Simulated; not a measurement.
**U-wB97X/STO-3G run of MgNH2 (SMILES [NH2][Mg])**

What is the electronic atomisation energy of MgNH2 at U-wB97X/STO-3G? 

The results are computed with an electronic-structure code.

43 further runs of the same task are left out: 3 that didn't finish, 40 set aside as unsound or not needed.

### Step 1. The molecule

MgNH2: 4 atoms, total charge 0, spin state doublet. As SMILES, `[NH2][Mg]`. The coordinates come from a PBE0-D4/def2-TZVP relaxation.

Bond lengths: N1–Mg2 1.898 Å, N1–H3 1.010 Å, N1–H4 1.010 Å. Angles: Mg2–N1–H3 126.3°, Mg2–N1–H4 126.3°, H3–N1–H4 107.4°.

### Step 2. A single-point energy at U-wB97X/STO-3G

The input, in.yaml:

```yaml
crystal:
  periodic: [false, false, false]
  atoms:
    - {symbol: N, position_ang: [-0.135800, -0.005100, -0.096000]}
    - {symbol: Mg, position_ang: [1.484600, -0.114400, 0.885900]}
    - {symbol: H, position_ang: [-0.988500, -0.510500, 0.099100]}
    - {symbol: H, position_ang: [-0.304600, 0.569700, -0.909400]}
basis:
  gaussian: {orbitals: STO-3G}
total_charge: 0
magnetization: {spin_polarized: true, initial_magnetization: 1}
hamiltonian: {xc: {name: wB97X}}
accuracy: high
```

Run with:

```
$ dft run in.yaml --threads 1 --pin off --max-ram 2610MiB --events-out events.jsonl --progress --plain --runs-dir runs
```

The log of the run:

```text
Warning: RAYON_NUM_THREADS=1 ignored (pool sized by the plan → 1); use --threads N
Functional definition: wB97X
  name "wB97X"
  parameter omega = 0.3/bohr
  parameter cx = 0.157706
  parameter cx1 = 0.726479
  parameter cx2 = 1.04760
  parameter cx3 = -5.70635
  parameter cx4 = 13.2794
  parameter css1 = -4.33879
  parameter css2 = 18.2308
  parameter css3 = -31.7430
  parameter css4 = 17.2901
  parameter cos1 = 2.37031
  parameter cos2 = -11.3995
  parameter cos3 = 6.58405
  parameter cos4 = -3.78132
  exchange = spin_sum(e_x_unif_sr(omega)*poly(b97_u_x, 1 - cx, cx1, cx2, cx3, cx4)) + cx*exact_x_sr(omega)
      + exact_x_lr(omega)
  correlation = spin_sum(e_c_pw_same_spin*poly(b97_u_same, 1, css1, css2, css3, css4))
      + integral(e_c_pw_opposite_spin*poly(b97_u_opposite, 1, cos1, cos2, cos3, cos4))
265 factors; integrals over basis functions are off by at most 5.7e-8 eV
124 factors; integrals over basis functions are off by at most 5.7e-10 eV
mean field evaluation 1: about -6873.0370 eV, gradient 1.8e1 eV
mean field evaluation 2: about -6874.6135 eV, gradient 1.0e1 eV
mean field evaluation 4: about -6875.2663 eV, gradient 2.7e-1 eV
mean field evaluation 8: about -6875.3203 eV, gradient 2.8e-2 eV
mean field evaluation 16: about -6875.3203 eV, gradient 2.1e-6 eV
mean field -6875.32032596 eV, -252.6633617194 hartree, gradient 2.3e-8 eV, S^2 0.750865; 0 other end points of the search recorded, 0 dependent functions left out
reference -6875.32032479 eV, -252.6633616764 hartree; 11, 10 occupied and 5, 6 virtual orbitals, 265 factors
Total energy: -6875.32032479 eV, -252.6633616764 hartree
```

Wall time 9.3 s (1 thread of Arm Neoverse V1, shared host); peak memory 0.38 GiB.

### Step 3. The H atom at the same level

The input, run.yaml:

```yaml
crystal:
  periodic: [false, false, false]
  atoms:
    - {symbol: H, position_ang: [0.000000, 0.000000, 0.000000]}
basis:
  gaussian:
    orbitals: STO-3G
magnetization:
  spin_polarized: true
  initial_magnetization: 1
accuracy: high
hamiltonian:
  xc: {name: wB97X}
```

Run the same way, it converges to -0.46692 Eh (log not shown).

### Step 4. The Mg atom

The input, run.yaml:

```yaml
crystal:
  periodic: [false, false, false]
  atoms:
    - {symbol: Mg, position_ang: [0.000000, 0.000000, 0.000000]}
basis:
  gaussian:
    orbitals: STO-3G
magnetization:
  spin_polarized: false
  initial_magnetization: 0
hamiltonian:
  xc: {name: wB97X}
accuracy: high
```

Run with:

```
$ dft run run.yaml --threads 1 --pin off --max-ram 2610MiB --events-out events.jsonl --progress --plain --runs-dir runs
```

The log of the run:

```text
Warning: RAYON_NUM_THREADS=1 ignored (pool sized by the plan → 1); use --threads N
[... 17 set-up lines as earlier in the session ...]
      + exact_x_lr(omega)
[... 1 set-up line as earlier in the session ...]
      + integral(e_c_pw_opposite_spin*poly(b97_u_opposite, 1, cos1, cos2, cos3, cos4))
42 factors; integrals over basis functions are off by at most 3.5e-9 eV
29 factors; integrals over basis functions are off by at most 4.3e-10 eV
mean field evaluation 1: about -5372.7866 eV, gradient 1.7e0 eV
mean field evaluation 2: about -5372.7910 eV, gradient 4.4e-1 eV
mean field evaluation 4: about -5372.7913 eV, gradient 2.9e-3 eV
mean field evaluation 8: about -5372.7913 eV, gradient 7.0e-10 eV
mean field -5372.79134939 eV, -197.4464402812 hartree, gradient 1.7e-9 eV, S^2 0.000000; 0 other end points of the search recorded, 0 dependent functions left out
reference -5372.79134820 eV, -197.4464402376 hartree; 6, 6 occupied and 3, 3 virtual orbitals, 42 factors
Total energy: -5372.79134820 eV, -197.4464402376 hartree
```

Run time: 1.1 s. Hardware: 1 thread of Arm Neoverse V1, shared host; peak memory 0.15 GiB.

### Step 5. The N atom, same level

The input, in.yaml:

```yaml
crystal:
  periodic: [false, false, false]
  atoms:
    - {symbol: "N", position_ang: [0.000000, 0.000000, 0.000000]}
basis:
  gaussian: {orbitals: STO-3G}
magnetization: {spin_polarized: true, initial_magnetization: 3}
hamiltonian: {xc: {name: wB97X}}
accuracy: high
```

Run the same way, it converges to -53.89253 Eh (log not shown).

### Step 6. Outcome

Level: U-wB97X/STO-3G.

| quantity | value |
| --- | --- |
| molecule: total energy | -252.66336 Eh |
| molecule: ⟨S²⟩ | 0.751 |
| H atom: total energy | -0.46692 Eh |
| H atom: ⟨S²⟩ | 0.750 |
| Mg atom: total energy | -197.44644 Eh |
| N atom: total energy | -53.89253 Eh |
| N atom: ⟨S²⟩ | 3.750 |
| electronic atomisation energy | 10.627 eV |

**Reading.** Taking the molecule apart into free atoms costs 10.63 eV (1025 kJ/mol), before zero-point energy and without spin-orbit coupling. In a minimal basis such a difference can be off by several eV, whatever the method.
